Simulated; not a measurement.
# SrNiO3: the cost of one run

Program: an electronic-structure code. Level of theory: DFT PBE, scalar-relativistic, plane waves, PAW. These are calculated values, not measurements.

### Step 1. The starting structure

Symmetry: C2, No. 5, monoclinic system. The conventional cell has a = 5.440 Å, b = 5.461 Å, c = 3.839 Å, α = 90.00°, β = 90.01°, γ = 90.00°. Around Sr (site symmetry 2) lie 12 O at 2.66 to 2.80 Å. Ni (site symmetry 2) is surrounded by 6 O at 1.87 to 1.99 Å. O (site symmetry 1) has 2 Ni at 1.87 to 1.99 Å and 4 Sr at 2.67 to 2.77 Å as nearest neighbours. O (site symmetry 2) is surrounded by 2 Ni at 1.92 Å and 4 Sr at 2.66 to 2.80 Å.

Cell or atoms stand a little off a more symmetric structure (Pm-3m at a tolerance of 0.3 Å), so results at this geometry aren't those of that ideal crystal.

As a file:

```cif
data_structure
_symmetry_space_group_name_H-M 'P 1'
_symmetry_Int_Tables_number 1
_cell_length_a 3.8539
_cell_length_b 3.8539
_cell_length_c 3.8393
_cell_angle_alpha 90.008
_cell_angle_beta 90.008
_cell_angle_gamma 90.224
_cell_volume 57.02
loop_
_atom_site_label
_atom_site_type_symbol
_atom_site_fract_x
_atom_site_fract_y
_atom_site_fract_z
_atom_site_occupancy
Sr1 Sr 0.49812 0.50188 0.00000 1
Ni1 Ni 0.00868 0.99132 0.50000 1
O1 O 0.99695 0.50709 0.48123 1
O2 O 0.49291 0.00305 0.51877 1
O3 O 0.98451 0.01549 0.00000 1
```

The structure comes from the Materials Project (structure only).

### Step 2. Ground state at the listed geometry

Input file input.yaml:

```yaml
crystal:
  lattice:
    - [2.719802, -2.730464, 0.0]
    - [2.719802, 2.730464, 0.0]
    - [-0.00075, 0.0, 3.839326]
  atoms:
    - { symbol: Sr, position: [0.498123, 0.501877, 0.0] }
    - { symbol: Ni, position: [0.008679, 0.991321, 0.5], spin: 2.0 }
    - { symbol: O, position: [0.996952, 0.507085, 0.481231], spin: -1.0 }
    - { symbol: O, position: [0.492915, 0.003048, 0.518769], spin: -1.0 }
    - { symbol: O, position: [0.984508, 0.015492, 0.0], spin: -1.0 }
magnetization:
  spin_polarized: true
basis:
  ecutwfc: 420
  fft_grid_basis: typed
kpoints:
  mp_grid: { grid: [8, 8, 8] }
hamiltonian:
  xc: pbe
scf:
  occupations: { method: gaussian, width: 0.05 }
output:
  forces: true
  stress: true
  eigenvalues: true
  bader: true
  write_density: true
  volumetric_format: npy
  populations: true
  elf: true
```

Command:

```sh
> dft run input.yaml --threads 2 --pin off --max-ram 4096MiB --backend cpu --events-out ev --progress --plain --runs-dir out
```

**Question.** How long does this run take on 2 threads of Arm Neoverse V1, shared host, and how much memory does it need?

About 85 s, with a peak of 0.7 GiB.
